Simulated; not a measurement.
# Te2Mo: the cost of one run

Computed with an electronic-structure code (DFT PBE+D3(BJ), scalar-relativistic, plane waves, PAW, unless a step's input says otherwise).

## 1. The system as given

The structure is hexagonal, space group P-6m2 (No. 187). Conventional cell: a = 3.562 Å, b = 3.562 Å, c = 23.579 Å, α = 90.00°, β = 90.00°, γ = 120.00°. Te (site symmetry 3m) is surrounded by 3 Mo at 2.73 Å. Around Mo (site symmetry -6m2) lie 6 Te at 2.73 Å.

Structure file:

```
Te Mo
1.0
     3.56242    0.00000    0.00000
    -1.78121    3.08514    0.00000
     0.00000    0.00000   23.57897
Te Mo
2 1
Direct
  0.33333 0.66667 0.42411
  0.33333 0.66667 0.57589
  0.00000 0.00000 0.49998
```

Free-standing sheet.

## 2. Relaxing the sheet and its cell in the plane

input.yaml reads:

```yaml
crystal:
  lattice:
    - [3.56241854, 0.0, 0.0]
    - [-1.78120927, 3.08514496, 0.0]
    - [0.0, 0.0, 23.5789737512]
  atoms:
    - { symbol: Te, position: [0.33333333, 0.66666666, 0.4241066683] }
    - { symbol: Mo, position: [0.0, 0.0, 0.4999798844] }
    - { symbol: Te, position: [0.33333333, 0.66666666, 0.5758933317] }
basis:
  ecutwfc: 420.0
  fft_grid_basis: typed
kpoints:
  mp_grid: { grid: [12, 12, 1] }
hamiltonian:
  xc: pbe
  dispersion: d3bj
  pseudopotentials: { kind: paw }
scf:
  occupations: { method: gaussian, width: 0.05 }
output:
  forces: true
  eigenvalues: true
  stress: true
efield:
  axis: 3
  dipole_correction: true
  ramp_width: 0.04
relax:
  adjacent_minimum: "off"
  f_tol: 0.02
  max_steps: 60
  cell: { fix: [c, alpha, beta], stress_tol: 0.05 }
```

The run is started by

```
dft run input.yaml --threads 4 --pin off --max-ram 8847MiB --backend cpu --events-out ev --progress --plain --runs-dir out
```

What time and memory should one allow on 4 threads of Intel Xeon Platinum 8259CL at 2.50GHz (Skylake/Cascade Lake), shared host?

About 18 s, with a peak of 0.66 GiB.
